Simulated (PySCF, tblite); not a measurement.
# GeH₃F: metal-cation adducts, NMR shifts, part 3 of 4

tblite 0.8.0 and PySCF 2.14.0. Atoms count from 0. Earlier steps stand in the parts before.

## 26. Spectra of the species

What the job is given:

```
{"job": {"kind": "mc", "partners": ["Ag+", "Al+", "Na+"], "geom": {"xc": "PBE0", "basis": "def2-SVP", "d3": "d3bj", "grid": 1}, "hess": 1, "level": {"xc": "wB97X", "basis": "def2-TZVP", "d3": "d3bj"}, "spectra": true}, "charge": 0, "multiplicity": 1}
F      1.615983    -0.375834     0.116612
Ge    -0.077400     0.021478    -0.011967
H     -0.157253     1.366508    -0.748767
H     -0.618771     0.113409     1.422150
H     -0.735893    -1.115257    -0.807227
```

Output:

```text
nmr [F][GeH3] +0: GIAO PBE0/pcSseg-1 NMR shielding, non-relativistic, gas phase
nmr [F][GeH3].[Al+] +1: GIAO PBE0/pcSseg-1 NMR shielding, non-relativistic, gas phase
nmr [F][GeH3].[Na+] +1: GIAO PBE0/pcSseg-1 NMR shielding, non-relativistic, gas phase
```

This step only lists the spectra that were run on the species above.

## 27. Single point (GeH3F): B97-2/def2-TZVPD

Geometry: PBE0-D3(BJ)/def2-SVP.

What the job is given:

```
{"job": {"kind": "sp", "xc": "B97-2", "basis": "def2-TZVPD", "grid": 2}, "charge": 0, "multiplicity": 1}
F      1.615983    -0.375834     0.116612
Ge    -0.077400     0.021478    -0.011967
H     -0.157253     1.366508    -0.748767
H     -0.618771     0.113409     1.422150
H     -0.735893    -1.115257    -0.807227
```

Output:

```text
coarse grid: 20136 points
cycle   1  E = -2179.1463472770  dE = -6.363e-01  |g| = 8.020e-01  |ddm| = 1.663e+00
cycle   2  E = -2178.9317938581  dE =  2.146e-01  |g| = 1.453e+00  |ddm| = 1.085e+00
cycle   3  E = -2179.2260459561  dE = -2.943e-01  |g| = 1.511e-01  |ddm| = 7.186e-01
cycle   4  E = -2179.2285958909  dE = -2.550e-03  |g| = 3.472e-02  |ddm| = 9.427e-02
cycle   5  E = -2179.2287044705  dE = -1.086e-04  |g| = 4.119e-03  |ddm| = 1.736e-02
cycle   6  E = -2179.2287076647  dE = -3.194e-06  |g| = 4.080e-04  |ddm| = 2.669e-03
final grid: 40760 points
cycle   7  E = -2179.2287317485  dE = -1.022e-07  |g| = 3.261e-04  |ddm| = 1.235e-03
cycle   8  E = -2179.2287317525  dE = -3.978e-09  |g| = 3.574e-04  |ddm| = 4.623e-04
cycle   9  E = -2179.2287317663  dE = -1.386e-08  |g| = 4.704e-05  |ddm| = 2.180e-04
cycle  10  E = -2179.2287317666  dE = -2.601e-10  |g| = 1.054e-05  |ddm| = 3.306e-05
converged SCF energy = -2179.2287317666
```

Run time: 1.9 s. Hardware: 1 thread of Arm Neoverse V1, shared host.

## 28. Single point (AgFGeH3+): B97-2/def2-TZVPD

Geometry: PBE0-D3(BJ)/def2-SVP.

What the job is given:

```
{"job": {"kind": "sp", "xc": "B97-2", "basis": "def2-TZVPD", "grid": 2}, "charge": 1, "multiplicity": 1}
F      1.602731    -0.351014     0.190746
Ge    -0.177696     0.052995    -0.025242
H     -0.108744     1.378636    -0.778818
H     -0.658037     0.136786     1.420821
H     -0.675287    -1.145635    -0.827213
Ag     3.738823    -0.678069     0.449298
```

Output:

```text
coarse grid: 28344 points
cycle   1  E = -2323.0935959238  dE = -8.258e+00  |g| = 3.555e+00  |ddm| = 1.083e+01
cycle   2  E = -2280.3221321379  dE =  4.277e+01  |g| = 8.758e+00  |ddm| = 1.358e+01
cycle   3  E = -2324.6535535403  dE = -4.433e+01  |g| = 1.225e+00  |ddm| = 1.067e+01
cycle   4  E = -2289.1404329199  dE =  3.551e+01  |g| = 7.311e+00  |ddm| = 1.092e+01
cycle   5  E = -2308.9917769075  dE = -1.985e+01  |g| = 6.108e+00  |ddm| = 5.530e+00
cycle   6  E = -2320.3404173387  dE = -1.135e+01  |g| = 3.666e+00  |ddm| = 2.716e+00
cycle   7  E = -2325.3663778956  dE = -5.026e+00  |g| = 1.408e+00  |ddm| = 4.402e+00
cycle   8  E = -2326.0500588579  dE = -6.837e-01  |g| = 4.388e-01  |ddm| = 1.179e+00
cycle   9  E = -2326.1245329853  dE = -7.447e-02  |g| = 2.341e-01  |ddm| = 4.627e-01
cycle  10  E = -2326.1349985357  dE = -1.047e-02  |g| = 1.368e-01  |ddm| = 1.276e-01
cycle  11  E = -2326.1411154796  dE = -6.117e-03  |g| = 4.201e-02  |ddm| = 1.382e-01
cycle  12  E = -2326.1416982380  dE = -5.828e-04  |g| = 1.810e-02  |ddm| = 7.412e-02
cycle  13  E = -2326.1417359863  dE = -3.775e-05  |g| = 6.317e-03  |ddm| = 1.230e-02
cycle  14  E = -2326.1417440884  dE = -8.102e-06  |g| = 2.282e-03  |ddm| = 5.090e-03
final grid: 55200 points
cycle  15  E = -2326.1416428611  dE =  5.436e-07  |g| = 3.410e-03  |ddm| = 3.428e-03
cycle  16  E = -2326.1416405644  dE =  2.297e-06  |g| = 5.311e-03  |ddm| = 4.307e-03
cycle  17  E = -2326.1416443664  dE = -3.802e-06  |g| = 3.791e-04  |ddm| = 2.642e-03
cycle  18  E = -2326.1416443855  dE = -1.912e-08  |g| = 2.097e-05  |ddm| = 1.888e-04
cycle  19  E = -2326.1416443856  dE = -8.777e-11  |g| = 6.619e-06  |ddm| = 2.171e-05
converged SCF energy = -2326.1416443856
```

Wall time 6.6 s (1 thread of Arm Neoverse V1, shared host); peak memory 0.59 GiB.

## 29. Single point (Ag+): B97-2/def2-TZVPD

Geometry: atom.

What the job is given:

```
{"job": {"kind": "sp", "xc": "B97-2", "basis": "def2-TZVPD", "grid": 2}, "charge": 1, "multiplicity": 1}
Ag     0.000000     0.000000     0.000000
```

Output:

```text
coarse grid: 8208 points
cycle   1  E = -145.8037117054  dE = -9.487e+00  |g| = 2.810e+00  |ddm| = 4.762e+00
cycle   2  E = -142.5314913616  dE =  3.272e+00  |g| = 5.090e+00  |ddm| = 3.689e+00
cycle   3  E = -146.8409553866  dE = -4.309e+00  |g| = 4.269e-01  |ddm| = 2.865e+00
cycle   4  E = -146.8720751187  dE = -3.112e-02  |g| = 2.366e-02  |ddm| = 2.366e-01
cycle   5  E = -146.8721377414  dE = -6.262e-05  |g| = 4.350e-03  |ddm| = 1.250e-02
cycle   6  E = -146.8721404322  dE = -2.691e-06  |g| = 4.322e-04  |ddm| = 2.506e-03
final grid: 14440 points
cycle   7  E = -146.8720606552  dE = -3.658e-09  |g| = 5.330e-04  |ddm| = 5.570e-04
cycle   8  E = -146.8720606382  dE =  1.698e-08  |g| = 6.524e-04  |ddm| = 5.405e-04
cycle   9  E = -146.8720606919  dE = -5.370e-08  |g| = 3.701e-06  |ddm| = 2.921e-04
cycle  10  E = -146.8720606919  dE = -2.282e-11  |g| = 2.644e-07  |ddm| = 2.084e-05
converged SCF energy = -146.8720606919
```

Wall time 0.24 s (1 thread of Arm Neoverse V1, shared host).

## 30. Single point (AlFGeH3+): B97-2/def2-TZVPD

Geometry: PBE0-D3(BJ)/def2-SVP.

What the job is given:

```
{"job": {"kind": "sp", "xc": "B97-2", "basis": "def2-TZVPD", "grid": 2}, "charge": 1, "multiplicity": 1}
F      1.641887    -0.348012     0.157369
Ge    -0.217114     0.078448    -0.014289
H     -0.104309     1.402329    -0.758936
H     -0.601032     0.137327     1.458656
H     -0.682958    -1.134300    -0.809350
Al     3.469019    -0.758842     0.339819
```

Output:

```text
coarse grid: 26488 points
cycle   1  E = -2421.3631986908  dE = -4.205e-01  |g| = 7.497e-01  |ddm| = 1.829e+00
cycle   2  E = -2421.2716648452  dE =  9.153e-02  |g| = 1.144e+00  |ddm| = 1.082e+00
cycle   3  E = -2421.4297432935  dE = -1.581e-01  |g| = 1.428e-01  |ddm| = 5.617e-01
cycle   4  E = -2421.4325685961  dE = -2.825e-03  |g| = 2.551e-02  |ddm| = 9.196e-02
cycle   5  E = -2421.4326249982  dE = -5.640e-05  |g| = 5.021e-03  |ddm| = 2.565e-02
cycle   6  E = -2421.4326289768  dE = -3.979e-06  |g| = 4.749e-04  |ddm| = 5.398e-03
final grid: 52648 points
cycle   7  E = -2421.4326537212  dE = -5.819e-08  |g| = 5.522e-04  |ddm| = 1.700e-03
cycle   8  E = -2421.4326536530  dE =  6.823e-08  |g| = 8.811e-04  |ddm| = 6.081e-04
cycle   9  E = -2421.4326537640  dE = -1.110e-07  |g| = 4.853e-05  |ddm| = 3.617e-04
cycle  10  E = -2421.4326537642  dE = -2.565e-10  |g| = 1.077e-05  |ddm| = 3.591e-05
converged SCF energy = -2421.4326537642
```

It took 3.7 s on 1 thread of Arm Neoverse V1, shared host; peak memory 0.57 GiB.

## 31. Single point (FGeH₃Na+): B97-2/def2-TZVPD

Geometry: PBE0-D3(BJ)/def2-SVP.

What the job is given:

```
{"job": {"kind": "sp", "xc": "B97-2", "basis": "def2-TZVPD", "grid": 2}, "charge": 1, "multiplicity": 1}
F      1.664222    -0.316198     0.189807
Ge    -0.113475     0.045799    -0.011867
H     -0.095447     1.371989    -0.768336
H     -0.600167     0.120875     1.433356
H     -0.606249    -1.159255    -0.809104
Na     3.687021    -0.695451     0.434606
```

Output:

```text
coarse grid: 26248 points
cycle   1  E = -2341.2695366115  dE = -4.797e-01  |g| = 8.110e-01  |ddm| = 1.835e+00
cycle   2  E = -2341.1152144099  dE =  1.543e-01  |g| = 1.334e+00  |ddm| = 1.116e+00
cycle   3  E = -2341.3481709208  dE = -2.330e-01  |g| = 1.356e-01  |ddm| = 7.068e-01
cycle   4  E = -2341.3504054944  dE = -2.235e-03  |g| = 2.957e-02  |ddm| = 8.811e-02
cycle   5  E = -2341.3504740168  dE = -6.852e-05  |g| = 4.749e-03  |ddm| = 1.602e-02
cycle   6  E = -2341.3504780760  dE = -4.059e-06  |g| = 9.122e-04  |ddm| = 3.816e-03
final grid: 52072 points
cycle   7  E = -2341.3504575216  dE = -2.835e-07  |g| = 1.289e-03  |ddm| = 2.227e-03
cycle   8  E = -2341.3504571667  dE =  3.549e-07  |g| = 2.042e-03  |ddm| = 1.552e-03
cycle   9  E = -2341.3504577559  dE = -5.892e-07  |g| = 9.876e-05  |ddm| = 9.406e-04
cycle  10  E = -2341.3504577570  dE = -1.181e-09  |g| = 5.974e-06  |ddm| = 5.977e-05
converged SCF energy = -2341.3504577570
```

It took 3.3 s on 1 thread of Arm Neoverse V1, shared host; peak memory 0.55 GiB.

## 32. Metal-cation adducts: B97-2/def2-TZVPD

This step combines the energies above: geometries from PBE0-D3(BJ)/def2-SVP, zero-point and thermal terms from PBE0-D3(BJ)/def2-SVP.

What the job is given:

```
{"job": {"kind": "mc", "partners": ["Ag+", "Al+", "Na+"], "geom": {"xc": "PBE0", "basis": "def2-SVP", "d3": "d3bj", "grid": 1}, "hess": 1, "level": {"xc": "B97-2", "basis": "def2-TZVPD"}}, "charge": 0, "multiplicity": 1}
F      1.615983    -0.375834     0.116612
Ge    -0.077400     0.021478    -0.011967
H     -0.157253     1.366508    -0.748767
H     -0.618771     0.113409     1.422150
H     -0.735893    -1.115257    -0.807227
```

Output (the driver's rows laid out field by field):

```text
metal-cation adducts, B97-2/def2-TZVPD // PBE0-D3(BJ)/def2-SVP

row 1
  formula                 AgFGeH3
  charge                  1
  multiplicity            1
  smiles                  [F][GeH3].[Ag+]
  kept                    yes
  pieces                  1
  point_group             C1
  partner                 Ag+
  start_atom              0
  bound_to                0 F 2.176
  nearest                 0 F 2.176
  parent_bonds_kept       yes
  electronic              107.26
  enthalpy                106.0
  free_energy             80.91

row 2
  formula                 AlFGeH3
  charge                  1
  multiplicity            1
  smiles                  [F][GeH3].[Al+]
  kept                    yes
  pieces                  1
  point_group             C3v
  partner                 Al+
  start_atom              0
  bound_to                0 F 1.882
  nearest                 0 F 1.882
  parent_bonds_kept       yes
  electronic              141.58
  enthalpy                140.47
  free_energy             111.98
  partner_charge          0.775

row 3
  formula                 FGeH3Na
  charge                  1
  multiplicity            1
  smiles                  [F][GeH3].[Na+]
  kept                    yes
  pieces                  1
  point_group             C3v
  partner                 Na+
  start_atom              0
  bound_to                0 F 2.073
  nearest                 0 F 2.073
  parent_bonds_kept       yes
  electronic              103.1
  enthalpy                101.45
  free_energy             73.08
  partner_charge          0.957
```

It took 16 s on 1 thread of Arm Neoverse V1, shared host.

Some single points behind these values are not shown above.

Energy given off on binding (kJ/mol, gas phase, 298 K for the thermal columns):

```tsv
partner	nearest atom	electronic	enthalpy	free energy
Ag+	F0, 2.18 Å	107.3	106.0	80.9
Al+	F0, 1.88 Å	141.6	140.5	112.0
Na+	F0, 2.07 Å	103.1	101.5	73.1
```

## 33. Single point (GeH3F): PBE0-D3(BJ)/aug-pcseg-1

Geometry: PBE0-D3(BJ)/def2-SVP.

What the job is given:

```
{"job": {"kind": "sp", "xc": "PBE0", "basis": "aug-pcseg-1", "d3": "d3bj", "grid": 2}, "charge": 0, "multiplicity": 1}
F      1.615983    -0.375834     0.116612
Ge    -0.077400     0.021478    -0.011967
H     -0.157253     1.366508    -0.748767
H     -0.618771     0.113409     1.422150
H     -0.735893    -1.115257    -0.807227
```

Output:

```text
coarse grid: 20136 points
cycle   1  E = -2178.0061734074  dE = -7.183e-01  |g| = 5.011e-01  |ddm| = 2.495e+00
cycle   2  E = -2177.9100087061  dE =  9.616e-02  |g| = 9.188e-01  |ddm| = 1.275e+00
cycle   3  E = -2178.0530616835  dE = -1.431e-01  |g| = 4.733e-02  |ddm| = 7.229e-01
cycle   4  E = -2178.0535203135  dE = -4.586e-04  |g| = 1.077e-02  |ddm| = 1.115e-01
cycle   5  E = -2178.0535469454  dE = -2.663e-05  |g| = 4.936e-04  |ddm| = 2.155e-02
cycle   6  E = -2178.0535470381  dE = -9.270e-08  |g| = 8.770e-05  |ddm| = 1.535e-03
final grid: 40760 points
cycle   7  E = -2178.0534925586  dE = -9.974e-09  |g| = 5.945e-05  |ddm| = 7.125e-04
converged SCF energy = -2178.0534925586
```

Wall time 0.94 s (1 thread of Arm Neoverse V1, shared host).

## 34. Single point (AgFGeH₃+): PBE0-D3(BJ)/aug-pcseg-1

Geometry: PBE0-D3(BJ)/def2-SVP.

What the job is given:

```
{"job": {"kind": "sp", "xc": "PBE0", "basis": "aug-pcseg-1", "d3": "d3bj", "grid": 2}, "charge": 1, "multiplicity": 1}
F      1.602731    -0.351014     0.190746
Ge    -0.177696     0.052995    -0.025242
H     -0.108744     1.378636    -0.778818
H     -0.658037     0.136786     1.420821
H     -0.675287    -1.145635    -0.827213
Ag     3.738823    -0.678069     0.449298
```

Output:

```text
KeyError: 'Element ag (Z=47) not found in basis aug-pcseg-1 version 1'
```

Run time: 0.01 s. Hardware: 1 thread of Arm Neoverse V1, shared host.

Why it failed: The basis aug-pcseg-1 has no functions for an element of the molecule, so the input was refused before any integral. Cure: choose a basis that covers all elements.

## 35. Single point (AlFGeH₃+): PBE0-D3(BJ)/aug-pcseg-1

Geometry: PBE0-D3(BJ)/def2-SVP.

What the job is given:

```
{"job": {"kind": "sp", "xc": "PBE0", "basis": "aug-pcseg-1", "d3": "d3bj", "grid": 2}, "charge": 1, "multiplicity": 1}
F      1.641887    -0.348012     0.157369
Ge    -0.217114     0.078448    -0.014289
H     -0.104309     1.402329    -0.758936
H     -0.601032     0.137327     1.458656
H     -0.682958    -1.134300    -0.809350
Al     3.469019    -0.758842     0.339819
```

Output:

```text
coarse grid: 26488 points
cycle   1  E = -2420.0837092523  dE = -4.977e-01  |g| = 4.279e-01  |ddm| = 2.928e+00
cycle   2  E = -2420.0597721943  dE =  2.394e-02  |g| = 6.174e-01  |ddm| = 1.460e+00
cycle   3  E = -2420.1219010696  dE = -6.213e-02  |g| = 8.271e-02  |ddm| = 5.768e-01
cycle   4  E = -2420.1232587714  dE = -1.358e-03  |g| = 8.762e-03  |ddm| = 1.591e-01
cycle   5  E = -2420.1232776625  dE = -1.889e-05  |g| = 1.422e-03  |ddm| = 2.885e-02
cycle   6  E = -2420.1232781597  dE = -4.971e-07  |g| = 2.139e-04  |ddm| = 4.551e-03
final grid: 52648 points
cycle   7  E = -2420.1232558464  dE = -1.361e-08  |g| = 1.153e-04  |ddm| = 8.606e-04
cycle   8  E = -2420.1232558459  dE =  4.366e-10  |g| = 1.355e-04  |ddm| = 2.629e-04
cycle   9  E = -2420.1232558489  dE = -3.018e-09  |g| = 2.878e-05  |ddm| = 1.265e-04
converged SCF energy = -2420.1232558489
```

Wall time 2.1 s (1 thread of Arm Neoverse V1, shared host).

## 36. Single point (FGeH3Na+): PBE0-D3(BJ)/aug-pcseg-1

Geometry: PBE0-D3(BJ)/def2-SVP.

What the job is given:

```
{"job": {"kind": "sp", "xc": "PBE0", "basis": "aug-pcseg-1", "d3": "d3bj", "grid": 2}, "charge": 1, "multiplicity": 1}
F      1.664222    -0.316198     0.189807
Ge    -0.113475     0.045799    -0.011867
H     -0.095447     1.371989    -0.768336
H     -0.600167     0.120875     1.433356
H     -0.606249    -1.159255    -0.809104
Na     3.687021    -0.695451     0.434606
```

Output:

```text
coarse grid: 26248 points
cycle   1  E = -2340.0266879470  dE = -5.619e-01  |g| = 5.038e-01  |ddm| = 2.733e+00
cycle   2  E = -2339.9614798767  dE =  6.521e-02  |g| = 8.184e-01  |ddm| = 1.369e+00
cycle   3  E = -2340.0721489385  dE = -1.107e-01  |g| = 5.995e-02  |ddm| = 6.392e-01
cycle   4  E = -2340.0728995755  dE = -7.506e-04  |g| = 8.598e-03  |ddm| = 1.460e-01
cycle   5  E = -2340.0729166733  dE = -1.710e-05  |g| = 5.426e-04  |ddm| = 2.200e-02
cycle   6  E = -2340.0729167379  dE = -6.457e-08  |g| = 5.937e-05  |ddm| = 1.820e-03
final grid: 52072 points
cycle   7  E = -2340.0729269438  dE = -3.480e-08  |g| = 7.383e-05  |ddm| = 1.182e-03
cycle   8  E = -2340.0729269436  dE =  2.501e-10  |g| = 9.240e-05  |ddm| = 1.581e-04
converged SCF energy = -2340.0729269436
```

Wall time 1.6 s (1 thread of Arm Neoverse V1, shared host).

## 37. Metal-cation adducts: PBE0-D3(BJ)/aug-pcseg-1

This step combines the energies above: geometries from PBE0-D3(BJ)/def2-SVP, zero-point and thermal terms from PBE0-D3(BJ)/def2-SVP.

What the job is given:

```
{"job": {"kind": "mc", "partners": ["Ag+", "Al+", "Na+"], "geom": {"xc": "PBE0", "basis": "def2-SVP", "d3": "d3bj", "grid": 1}, "hess": 1, "level": {"xc": "PBE0", "basis": "aug-pcseg-1", "d3": "d3bj"}}, "charge": 0, "multiplicity": 1}
F      1.615983    -0.375834     0.116612
Ge    -0.077400     0.021478    -0.011967
H     -0.157253     1.366508    -0.748767
H     -0.618771     0.113409     1.422150
H     -0.735893    -1.115257    -0.807227
```

Output (the driver's rows laid out field by field):

```text
metal-cation adducts, PBE0-D3(BJ)/aug-pcseg-1 // PBE0-D3(BJ)/def2-SVP

row 1
  formula                 AgFGeH3
  charge                  1
  multiplicity            1
  smiles                  [F][GeH3].[Ag+]
  kept                    yes
  pieces                  1
  point_group             C1
  partner                 Ag+
  start_atom              0
  bound_to                0 F 2.176
  nearest                 0 F 2.176
  parent_bonds_kept       yes

row 2
  formula                 AlFGeH3
  charge                  1
  multiplicity            1
  smiles                  [F][GeH3].[Al+]
  kept                    yes
  pieces                  1
  point_group             C3v
  partner                 Al+
  start_atom              0
  bound_to                0 F 1.882
  nearest                 0 F 1.882
  parent_bonds_kept       yes
  electronic              159.38
  enthalpy                158.27
  free_energy             129.78
  partner_charge          0.772

row 3
  formula                 FGeH3Na
  charge                  1
  multiplicity            1
  smiles                  [F][GeH3].[Na+]
  kept                    yes
  pieces                  1
  point_group             C3v
  partner                 Na+
  start_atom              0
  bound_to                0 F 2.073
  nearest                 0 F 2.073
  parent_bonds_kept       yes
  electronic              116.09
  enthalpy                114.44
  free_energy             86.07
  partner_charge          0.956
```

Wall time 4.9 s (1 thread of Arm Neoverse V1, shared host).

Some single points behind these values are not shown above.

Warnings kept with the result: an SCF of a piece did not converge or was refused.

Energy given off on binding (kJ/mol, gas phase, 298 K for the thermal columns):

```tsv
partner	nearest atom	electronic	enthalpy	free energy
Ag+	F0, 2.18 Å	–	–	–
Al+	F0, 1.88 Å	159.4	158.3	129.8
Na+	F0, 2.07 Å	116.1	114.4	86.1
```

## 38. Single point (GeH₃F): wB97M-D3(BJ)/def2-SVPD

Geometry: PBE0-D3(BJ)/def2-SVP.

What the job is given:

```
{"job": {"kind": "sp", "xc": "wB97M", "basis": "def2-SVPD", "d3": "d3bj", "grid": 3}, "charge": 0, "multiplicity": 1}
F      1.615983    -0.375834     0.116612
Ge    -0.077400     0.021478    -0.011967
H     -0.157253     1.366508    -0.748767
H     -0.618771     0.113409     1.422150
H     -0.735893    -1.115257    -0.807227
```

Output:

```text
coarse grid: 20136 points
cycle   1  E = -2178.3041912314  dE = -7.618e-01  |g| = 6.205e-01  |ddm| = 2.114e+00
cycle   2  E = -2178.2853711555  dE =  1.882e-02  |g| = 7.713e-01  |ddm| = 9.039e-01
cycle   3  E = -2178.3699700079  dE = -8.460e-02  |g| = 4.762e-02  |ddm| = 4.431e-01
cycle   4  E = -2178.3702725219  dE = -3.025e-04  |g| = 2.201e-02  |ddm| = 6.814e-02
cycle   5  E = -2178.3703382559  dE = -6.573e-05  |g| = 2.516e-03  |ddm| = 1.922e-02
cycle   6  E = -2178.3703405981  dE = -2.342e-06  |g| = 3.650e-04  |ddm| = 7.653e-03
final grid: 64328 points
cycle   7  E = -2178.3703215738  dE = -5.484e-08  |g| = 3.943e-04  |ddm| = 1.382e-03
cycle   8  E = -2178.3703215687  dE =  5.088e-09  |g| = 4.618e-04  |ddm| = 5.166e-04
cycle   9  E = -2178.3703216004  dE = -3.171e-08  |g| = 1.644e-05  |ddm| = 2.596e-04
cycle  10  E = -2178.3703216006  dE = -1.878e-10  |g| = 7.540e-06  |ddm| = 7.032e-05
converged SCF energy = -2178.3703216006
```

Wall time 2.4 s (1 thread of Arm Neoverse V1, shared host).

## 39. Single point (AgFGeH3+): wB97M-D3(BJ)/def2-SVPD

Geometry: PBE0-D3(BJ)/def2-SVP.

What the job is given:

```
{"job": {"kind": "sp", "xc": "wB97M", "basis": "def2-SVPD", "d3": "d3bj", "grid": 3}, "charge": 1, "multiplicity": 1}
F      1.602731    -0.351014     0.190746
Ge    -0.177696     0.052995    -0.025242
H     -0.108744     1.378636    -0.778818
H     -0.658037     0.136786     1.420821
H     -0.675287    -1.145635    -0.827213
Ag     3.738823    -0.678069     0.449298
```

Output:

```text
coarse grid: 28344 points
cycle   1  E = -2323.0459518632  dE = -1.118e+01  |g| = 1.934e+00  |ddm| = 1.253e+01
cycle   2  E = -2284.0338259304  dE =  3.901e+01  |g| = 6.424e+00  |ddm| = 1.849e+01
cycle   3  E = -2324.9580608287  dE = -4.092e+01  |g| = 7.285e-01  |ddm| = 1.507e+01
cycle   4  E = -2325.0473765589  dE = -8.932e-02  |g| = 4.873e-01  |ddm| = 1.276e+00
cycle   5  E = -2325.0821152919  dE = -3.474e-02  |g| = 8.406e-02  |ddm| = 3.328e-01
cycle   6  E = -2325.0842966220  dE = -2.181e-03  |g| = 2.836e-02  |ddm| = 1.356e-01
cycle   7  E = -2325.0846193996  dE = -3.228e-04  |g| = 1.541e-02  |ddm| = 6.339e-02
cycle   8  E = -2325.0846611017  dE = -4.170e-05  |g| = 4.033e-03  |ddm| = 1.947e-02
cycle   9  E = -2325.0846670893  dE = -5.988e-06  |g| = 1.655e-03  |ddm| = 8.369e-03
final grid: 86768 points
cycle  10  E = -2325.0845648932  dE = -6.666e-07  |g| = 1.175e-03  |ddm| = 3.720e-03
cycle  11  E = -2325.0845650705  dE = -1.773e-07  |g| = 8.969e-04  |ddm| = 2.272e-03
cycle  12  E = -2325.0845652191  dE = -1.485e-07  |g| = 9.024e-05  |ddm| = 9.682e-04
cycle  13  E = -2325.0845652265  dE = -7.494e-09  |g| = 6.369e-05  |ddm| = 2.851e-04
converged SCF energy = -2325.0845652265
```

It took 5.9 s on 1 thread of Arm Neoverse V1, shared host; peak memory 0.61 GiB.

(Part 3 of 4 ends here.)
